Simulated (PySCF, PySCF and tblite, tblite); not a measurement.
**C6H4N2O2: a path driven as a shift of bonds, and NMR exchange**

Aim: the barrier and rate of a shift of bonds in C6H4N2O2 (`C/C(C(=O)C#N)=C(/O)C#N`), and what it does to NMR lines.

Computed with tblite 0.8.0 (tight binding) and PySCF 2.14.0 (DFT, with response routines of our own); each step states its level. Atoms count from 0 throughout.

## Step 1: The starting structure

14 atoms, charge 0, multiplicity 1; geometry from: force field or distance geometry start.

Bonds of the start (Å): C0–C1 1.48, C0–H10 1.13, C0–H11 1.10, C0–H12 1.13, C1–C2 1.48, C1–C6 1.33, C2–C4 1.42, C2–O3 1.26, C4–N5 1.16, C6–C8 1.44, C6–O7 1.39, C8–N9 1.18, O7–H13 1.03.

## Step 2: GFN2-xTB relaxation, start minimum

What the job is given:

```
{"job": {"xc": "GFN2-xTB", "basis": "xTB", "kind": "relax"}, "charge": 0, "multiplicity": 1}
C      0.466000     1.041700    -0.931000
C      0.080700     0.007700     0.053100
C      1.034900    -0.990500     0.580300
O      0.592400    -1.822900     1.416400
C      2.396900    -1.046100     0.176300
N      3.508900    -1.109800    -0.165200
C     -1.182500     0.011200     0.476700
O     -1.585800    -0.934500     1.411500
C     -2.099800     0.997400    -0.040800
N     -2.864300     1.792300    -0.471100
H      0.187900     0.689000    -1.966300
H      1.537400     1.291700    -0.866600
H     -0.204200     1.935000    -0.752600
H     -1.869200    -1.862700     1.056900
```

Launch:

```bash
> OMP_NUM_THREADS=1 python ens_run.py task.json out
```

One launch serves the whole session.

What it wrote:

```text
step      E/eV     max force
  0    -780.73305    4.297
  1    -780.42738   13.302
  2    -781.12778    2.881
  3    -781.18865    2.988
  4    -781.31263    1.048
  5    -781.38264    0.979
  6    -781.41504    2.170
  7    -781.46842    0.707
  8    -781.49361    0.657
  9    -781.53276    0.672
 10    -781.59300    1.274
 11    -781.63998    1.110
 12    -781.72411    0.938
 13    -781.76087    1.373
 14    -781.79071    1.529
 15    -781.85294    0.688
 16    -781.88961    0.428
 17    -781.93526    0.575
 18    -781.95749    0.561
 19    -781.99326    0.444
 20    -782.01472    0.314
 21    -782.02888    0.508
 22    -782.03700    0.360
 23    -782.04461    0.418
 24    -782.05049    0.285
 25    -782.05777    0.153
 26    -782.05973    0.129
 27    -782.06316    0.137
 28    -782.06448    0.113
 29    -782.06597    0.107
 30    -782.06707    0.079
 31    -782.06797    0.055
 32    -782.06841    0.048
 33    -782.06871    0.046
 34    -782.06902    0.049
 35    -782.06945    0.053
 36    -782.06995    0.071
 37    -782.07048    0.074
 38    -782.07101    0.058
 39    -782.07149    0.059
 40    -782.07180    0.046
 41    -782.07199    0.034
 42    -782.07216    0.037
 43    -782.07239    0.050
 44    -782.07267    0.051
 45    -782.07288    0.033
 46    -782.07299    0.026
 47    -782.07305    0.025
 48    -782.07312    0.026
 49    -782.07318    0.020
 50    -782.07324    0.020
 51    -782.07329    0.023
 52    -782.07338    0.025
 53    -782.07352    0.034
 54    -782.07372    0.045
 55    -782.07396    0.046
 56    -782.07420    0.045
 57    -782.07441    0.042
 58    -782.07460    0.036
 59    -782.07481    0.039
 60    -782.07507    0.050
 61    -782.07540    0.056
 62    -782.07585    0.090
 63    -782.07646    0.125
 64    -782.07728    0.143
 65    -782.07816    0.198
 66    -782.07888    0.148
 67    -782.07909    0.172
 68    -782.07984    0.226
 69    -782.08049    0.102
 70    -782.08060    0.188
 71    -782.08108    0.067
 72    -782.08165    0.085
 73    -782.08217    0.124
 74    -782.08260    0.098
 75    -782.08282    0.047
 76    -782.08295    0.031
 77    -782.08304    0.032
 78    -782.08317    0.026
 79    -782.08323    0.022
 80    -782.08330    0.022
 81    -782.08337    0.025
 82    -782.08347    0.037
 83    -782.08360    0.035
 84    -782.08376    0.030
 85    -782.08390    0.030
 86    -782.08401    0.025
 87    -782.08411    0.032
 88    -782.08420    0.041
 89    -782.08430    0.039
 90    -782.08447    0.037
 91    -782.08464    0.054
 92    -782.08488    0.047
 93    -782.08507    0.032
 94    -782.08518    0.036
 95    -782.08530    0.045
 96    -782.08543    0.049
 97    -782.08556    0.034
 98    -782.08566    0.027
 99    -782.08574    0.029
100    -782.08584    0.043
101    -782.08596    0.050
102    -782.08610    0.048
103    -782.08626    0.035
104    -782.08643    0.023
105    -782.08650    0.021
106    -782.08659    0.016
107    -782.08662    0.014
108    -782.08665    0.013
109    -782.08668    0.014
110    -782.08670    0.010
111    -782.08671    0.009
112    -782.08671    0.008
113    -782.08672    0.009
114    -782.08673    0.008
115    -782.08674    0.008
116    -782.08674    0.005
117    -782.08675    0.006
118    -782.08675    0.007
119    -782.08676    0.006
120    -782.08676    0.005
121    -782.08677    0.004
122    -782.08677    0.003
123    -782.08677    0.003
```

The energy fell by 1.354 eV, and the atoms moved 0.40 Å (root mean square).

## Step 3: Relaxed scan, to the middle

What the job is given:

```
{"job": {"xc": "GFN2-xTB", "basis": "xTB", "coordinate": [["d", [13, 7], 1], ["d", [13, 3], -1]], "kind": "drive"}, "charge": 0, "multiplicity": 1}
C      0.546272     1.019128    -0.895263
C     -0.012328    -0.025526     0.020467
C      0.846450    -1.093576     0.493041
O      0.487644    -1.997884     1.245934
C      2.214279    -1.038882     0.010043
N      3.297081    -1.015706    -0.358192
C     -1.318848    -0.024491     0.443487
O     -1.859327    -0.921900     1.249700
C     -2.206811     1.006788     0.006210
N     -2.919091     1.831841    -0.342794
H      0.926244     0.562149    -1.809142
H      1.377438     1.539553    -0.419107
H     -0.214912     1.748079    -1.160747
H     -1.164769    -1.590044     1.494197
```

What it wrote:

```text
point  coordinate     E/eV
  0     -0.556     -782.06639
  1     -0.383     -782.00904
  2     -0.200     -781.93383
  3     -0.001     -781.89332
```

The highest point is number 3, 4.0 kcal/mol above the first.

## Step 4: Relaxed scan, from the middle, back

What the job is given:

```
{"job": {"xc": "GFN2-xTB", "basis": "xTB", "coordinate": [["d", [13, 7], 1], ["d", [13, 3], -1]], "kind": "drive"}, "charge": 0, "multiplicity": 1}
C      0.543240     1.040635    -0.911526
C     -0.010226    -0.006192     0.003793
C      0.792490    -1.060281     0.482980
O      0.360607    -1.968831     1.262550
C      2.166057    -1.090313     0.058006
N      3.257174    -1.095444    -0.286742
C     -1.345102    -0.025440     0.447244
O     -1.804308    -0.924849     1.225679
C     -2.235134     1.013942     0.003541
N     -2.951342     1.836652    -0.342483
H      0.917368     0.586464    -1.828996
H      1.375752     1.562837    -0.439918
H     -0.221559     1.767822    -1.170298
H     -0.822922    -1.648525     1.419955
```

What it wrote:

```text
point  coordinate     E/eV
  0     -0.103     -781.90601
  1     -0.200     -781.93471
  2     -0.294     -781.97173
  3     -0.384     -782.00939
  4     -0.471     -782.04172
  5     -0.556     -782.06623
  6     -0.641     -782.08099
  7     -0.726     -782.08657
```

## Step 5: Relaxed scan, from the middle, on

job is that of step 4.

What it wrote:

```text
point  coordinate     E/eV
  0      0.098     -781.90056
  1      0.196     -781.92443
  2      0.290     -781.95842
  3      0.381     -781.99330
  4      0.469     -782.02375
  5      0.555     -782.04641
  6      0.640     -782.05953
  7      0.725     -782.06352
```

## Step 6: Nudged elastic band, leg 1

What the job is given:

```
{"job": {"xc": "GFN2-xTB", "basis": "xTB", "kind": "neb"}, "charge": 0, "multiplicity": 1}
C      0.546595     1.019132    -0.900759
C     -0.009271    -0.028172     0.013481
C      0.852603    -1.094550     0.484284
O      0.495972    -2.002262     1.234095
C      2.220971    -1.033840     0.003356
N      3.304255    -1.006708    -0.363153
C     -1.315905    -0.031411     0.435977
O     -1.854108    -0.931916     1.240301
C     -2.206385     0.998497     0.000326
N     -2.920192     1.822664    -0.347690
H      0.913922     0.565929    -1.821684
H      1.386051     1.530547    -0.429704
H     -0.212368     1.754751    -1.153726
H     -1.158244    -1.599076     1.483631
```

What it wrote:

```text
image   E - E0 / eV
  0       0.0000
  1       0.1934
  2       0.0577
  3       0.0244
  4       0.0168
  5       0.0061
  6      -0.0000
```

The highest point is number 1, 4.5 kcal/mol above the first.

## Step 7: Saddle search, leg 1

What the job is given:

```
{"job": {"xc": "GFN2-xTB", "basis": "xTB", "kind": "saddle"}, "charge": 0, "multiplicity": 1}
C      0.534988     1.048566    -0.910323
C     -0.006916    -0.005182     0.004171
C      0.794021    -1.060593     0.484549
O      0.362636    -1.972620     1.260989
C      2.169740    -1.096624     0.071506
N      3.264455    -1.114589    -0.259470
C     -1.340820    -0.023569     0.449761
O     -1.796849    -0.923811     1.228389
C     -2.235261     1.015304     0.012433
N     -2.962885     1.831928    -0.324430
H      0.907214     0.603135    -1.832689
H      1.365041     1.576299    -0.441107
H     -0.238349     1.770578    -1.160971
H     -0.817016    -1.648823     1.417190
```

What it wrote:

```text
step      E/eV     max force
  0    -781.89339   0.0505
  1    -781.89366   0.0054
  2    -781.89366   0.0000
lowest wavenumbers (cm-1): -1297.2 17.6 58.5 107.5 125.4 158.2
```

Point group Cs; 1 imaginary mode, 1297i cm⁻¹, carried by H13. Steps downhill from it reached both ends.

## Step 8: DFT refinement, start: PBE0-D3(BJ)/def2-SVP

What the job is given:

```
{"job": {"xc": "PBE0", "basis": "def2-SVP", "kind": "refine"}, "charge": 0, "multiplicity": 1}
C      0.546272     1.019128    -0.895263
C     -0.012328    -0.025526     0.020467
C      0.846450    -1.093576     0.493041
O      0.487644    -1.997884     1.245934
C      2.214279    -1.038882     0.010043
N      3.297081    -1.015706    -0.358192
C     -1.318848    -0.024491     0.443487
O     -1.859327    -0.921900     1.249700
C     -2.206811     1.006788     0.006210
N     -2.919091     1.831841    -0.342794
H      0.926244     0.562149    -1.809142
H      1.377438     1.539553    -0.419107
H     -0.214912     1.748079    -1.160747
H     -1.164769    -1.590044     1.494197
```

What it wrote:

```text
step      E/eV     max force
  0    -13334.29653   1.7914
  1    -13334.37012   0.3127
  2    -13334.37262   0.1057
  3    -13334.37286   0.0343
  4    -13334.37288   0.0054
```

Run time: 89 s. Hardware: 1 thread of Arm Neoverse V1, shared host; peak memory 0.64 GiB.

Gain 0.076 eV; displacement 0.06 Å root mean square.

**DFT refinement, saddle of leg 1: PBE0-D3(BJ)/def2-SVP**

What the job is given:

```
{"job": {"xc": "PBE0", "basis": "def2-SVP", "kind": "refine"}, "charge": 0, "multiplicity": 1}
C      0.535999     1.048273    -0.907838
C     -0.007718    -0.005108     0.006085
C      0.794540    -1.058436     0.485642
O      0.361156    -1.969143     1.263891
C      2.169425    -1.094858     0.067606
N      3.261772    -1.112969    -0.272073
C     -1.342867    -0.025482     0.451148
O     -1.802113    -0.923635     1.228947
C     -2.234971     1.013561     0.010592
N     -2.959640     1.831496    -0.328987
H      0.913525     0.601884    -1.827627
H      1.363811     1.577083    -0.435741
H     -0.236475     1.769290    -1.163132
H     -0.816445    -1.651956     1.421487
```

What it wrote:

```text
step      E/eV     max force
  0    -13334.19412   1.7874
  1    -13334.27796   0.1863
  2    -13334.27618   0.2668
  3    -13334.27912   0.1082
  4    -13334.27993   0.1063
  5    -13334.28002   0.0279
  6    -13334.28005   0.0156
  7    -13334.28006   0.0216
  8    -13334.28008   0.0022
```

Wall time 2.6 min (1 thread of Arm Neoverse V1, shared host); peak memory 0.64 GiB.

Relaxing gained 0.086 eV and moved the atoms by 0.04 Å on average (rms).

(Continued in part 2 of 2.)
